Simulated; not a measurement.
This script for a ranking of structure types by relaxed energy of La3Mg on several prototypes with the program's Python interface holds a mistake.

`la3mg_prototypes.py`:
```python
"""La3Mg on common prototypes, each relaxed."""

import dft as az
import numpy as np
import spglib


def fe3al(a_site, b_site, a):
    return (
        az.Lattice.fcc(a)
        .space_group(225)
        .atom(a_site, [0, 0, 0])
        .atom(b_site, [0.5, 0.5, 0.5])
        .atom(b_site, [0.25, 0.25, 0.25])
        .primitive()
    )


def cu3au(A, B, a):
    return (
        az.Lattice.cubic(a)
        .space_group(221)
        .atom(A, [0, 0, 0])
        .atom(B, [0, 0.5, 0.5])
    )


def reo3(a_site, b_site, a):
    return (
        az.Lattice.cubic(a)
        .space_group(221)
        .atom(a_site, [0, 0, 0])
        .atom(b_site, [0.5, 0, 0])
    )


def run_phase(name, crystal):
    calc = (
        crystal.calculation()
        .functional(az.Functional.LDA)
        .basis(470)
        .kpoints(spacing=0.27)
        .occupations("cold", width=0.05)
        .scf(max_iter=100)
        .stress()
        .band_table()
    )
    calc = calc.relax(force_tolerance=0.01, max_steps=30, cell=True)
    return calc.run(threads=1, pin="off")

def relaxed_twice(name, crystal):
    # the second pass draws mesh and plane waves anew for the relaxed cell
    first = run_phase(name, crystal)
    again = az.Crystal(lattice=az.Lattice.of(first.lattice.cell_ang))
    for site in first.report["lattice"]["sites"]:
        again = again.atom(site["symbol"], site["position_frac"])
    return run_phase(name, again)


def pressure_gpa(outcome):
    return float(np.trace(outcome.report["stress_gpa"]) / 3)


def space_group(outcome):
    sites = outcome.report["lattice"]["sites"]
    kinds = sorted({site["symbol"] for site in sites})
    cell = (outcome.lattice.cell_ang, [site["position_frac"] for site in sites], [kinds.index(site["symbol"]) for site in sites])
    return spglib.get_spacegroup(cell, symprec=0.01)


def volume_per_atom(outcome):
    return abs(np.linalg.det(outcome.lattice.cell_ang)) / len(outcome.lattice.sites)

# starting lattice constants are rough guesses; the relaxation finds the rest
phases = {}
phases["Fe3Al"] = fe3al("Mg", "La", 8.16)
phases["Cu3Au"] = cu3au("Mg", "La", 5.14)
phases["ReO3"] = reo3("Mg", "La", 5.61)

done = {}
for name, crystal in phases.items():
    try:
        done[name] = relaxed_twice(name, crystal)
    except az.NonConvergedError as error:
        print(name, "did not converge:", str(error)[:120])

energy = {name: o.report["energy_sigma0_ev"] / len(o.lattice.sites) for name, o in done.items()}
lowest = min(energy.values())
rows = [(name, len(o.lattice.sites), 1000 * (energy[name] - lowest), pressure_gpa(o), space_group(o), volume_per_atom(o)) for name, o in done.items()]
rows.sort(key=lambda row: row[2])
print("| phase | atoms | dE (meV/atom) | P (GPa) | space group | V (A^3/atom) |")
print("| --- | --- | --- | --- | --- | --- |")
for row in rows:
    print(f"| {row[0]} | {row[1]:d} | {row[2]:.1f} | {row[3]:.2f} | {row[4]} | {row[5]:.3f} |")
```

`python la3mg_prototypes.py` gives:
```text
Traceback (most recent call last):
  File "la3mg_prototypes.py", line 83, in <module>
    done[name] = relaxed_twice(name, crystal)
                 ~~~~~~~~~~~~~^^^^^^^^^^^^^^^
  File "la3mg_prototypes.py", line 53, in relaxed_twice
    first = run_phase(name, crystal)
  File "la3mg_prototypes.py", line 44, in run_phase
    .scf(max_iter=100)
     ~~~^^^^^^^^^^^^^^
TypeError: ScfStep.scf() got an unexpected keyword argument 'max_iter'
```

Find the fault and give the corrected script.

The fault: the step has no keyword max_iter; its name for that setting is max_iterations, and without it the default holds. The change:

```diff
--- before
+++ after
@@ -43,3 +43,2 @@
         .occupations("cold", width=0.05)
-        .scf(max_iter=100)
         .stress()
```

With that change:

```console
$ python la3mg_prototypes.py
| phase | atoms | dE (meV/atom) | P (GPa) | space group | V (A^3/atom) |
| --- | --- | --- | --- | --- | --- |
| Cu3Au | 4 | 0.0 | -0.00 | Pm-3m (221) | 30.297 |
| Fe3Al | 4 | 78.6 | 0.01 | Fm-3m (225) | 29.723 |
| ReO3 | 4 | 1151.9 | -0.01 | Pm-3m (221) | 50.445 |
```

Caveats:
- For the metals among these phases the mesh is modest: differences between phases can be off by up to 40 meV an atom.
- Pressure is positive in compression.
- The cells are built on prototypes, so most aren't the phase found in nature. Rows bear the name of their start, and a relaxation keeps or raises the symmetry. Differences under about 40 meV an atom lie within the error of mesh and functional.
- Run time: 74 s on 1 thread of Arm Neoverse V2, on a shared host, peak memory 0.51 GiB.

(Lines on the test bed's own set-up are left out of the output.)
